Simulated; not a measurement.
# MoW3: the cost of one run

Computed with an electronic-structure code (DFT PBE, scalar-relativistic, plane waves, PAW, unless a step's input says otherwise).

## 1. Starting point

It takes space group P6_3/mcm (No. 193, hexagonal). Conventional cell: a = 5.774 Å, b = 5.774 Å, c = 5.053 Å, α = 90.00°, β = 90.00°, γ = 120.00°. Mo (site symmetry -3m) is surrounded by 6 W at 2.25 Å and 2 Mo at 2.53 Å. Around W (site symmetry m2m) lie 2 Mo at 2.25 Å.

Structure file:

```
Mo W
1.0
     5.77367    0.00000    0.00000
    -2.88683    5.00014    0.00000
     0.00000    0.00000    5.05300
Mo W
2 6
Cartesian
  0.0000 0.0000 2.5265
  0.0000 0.0000 0.0000
  -1.9557 3.3873 3.7898
  1.8624 0.0000 1.2633
  1.9557 3.3873 1.2633
  0.9312 1.6129 3.7898
  3.9113 0.0000 3.7898
  -0.9312 1.6129 1.2633
```

A structure generator made this guess: species swapped into a database cell of ZrI3 (P6_3/mcm, No. 193), with Mo on the Zr sites and W on the I sites. The dimensions are guesses.

## 2. The guess as it stands, on a coarse mesh

File input.yaml:

```yaml
crystal:
  lattice:
    - [5.77366686, 0.0, 0.0]
    - [-2.88683343, 5.00014218, 0.0]
    - [0.0, 0.0, 5.05300301]
  atoms:
    - { symbol: Mo, position: [0.0, 0.0, 0.5] }
    - { symbol: Mo, position: [0.0, 0.0, 0.0] }
    - { symbol: W, position: [0.0, 0.67743832, 0.75] }
    - { symbol: W, position: [0.32256168, 0.0, 0.25] }
    - { symbol: W, position: [0.67743832, 0.67743832, 0.25] }
    - { symbol: W, position: [0.32256168, 0.32256168, 0.75] }
    - { symbol: W, position: [0.67743832, 0.0, 0.75] }
    - { symbol: W, position: [0.0, 0.32256168, 0.25] }
basis:
  ecutwfc: 420
kpoints:
  mp_grid: { grid: [3, 3, 4] }
hamiltonian:
  xc: pbe
scf:
  occupations: { method: gaussian, width: 0.1 }
  lower_state_search: "off"
output:
  forces: true
  stress: true
  eigenvalues: true
```

Command:

```
> dft run input.yaml --threads 1 --pin off --max-ram 2560MiB --backend cpu --events-out ev --progress --plain --runs-dir out
```

Q: Estimate wall time and peak memory on 1 thread of Arm Neoverse V1, shared host.

About 5.5 s, with a peak of 0.42 GiB.
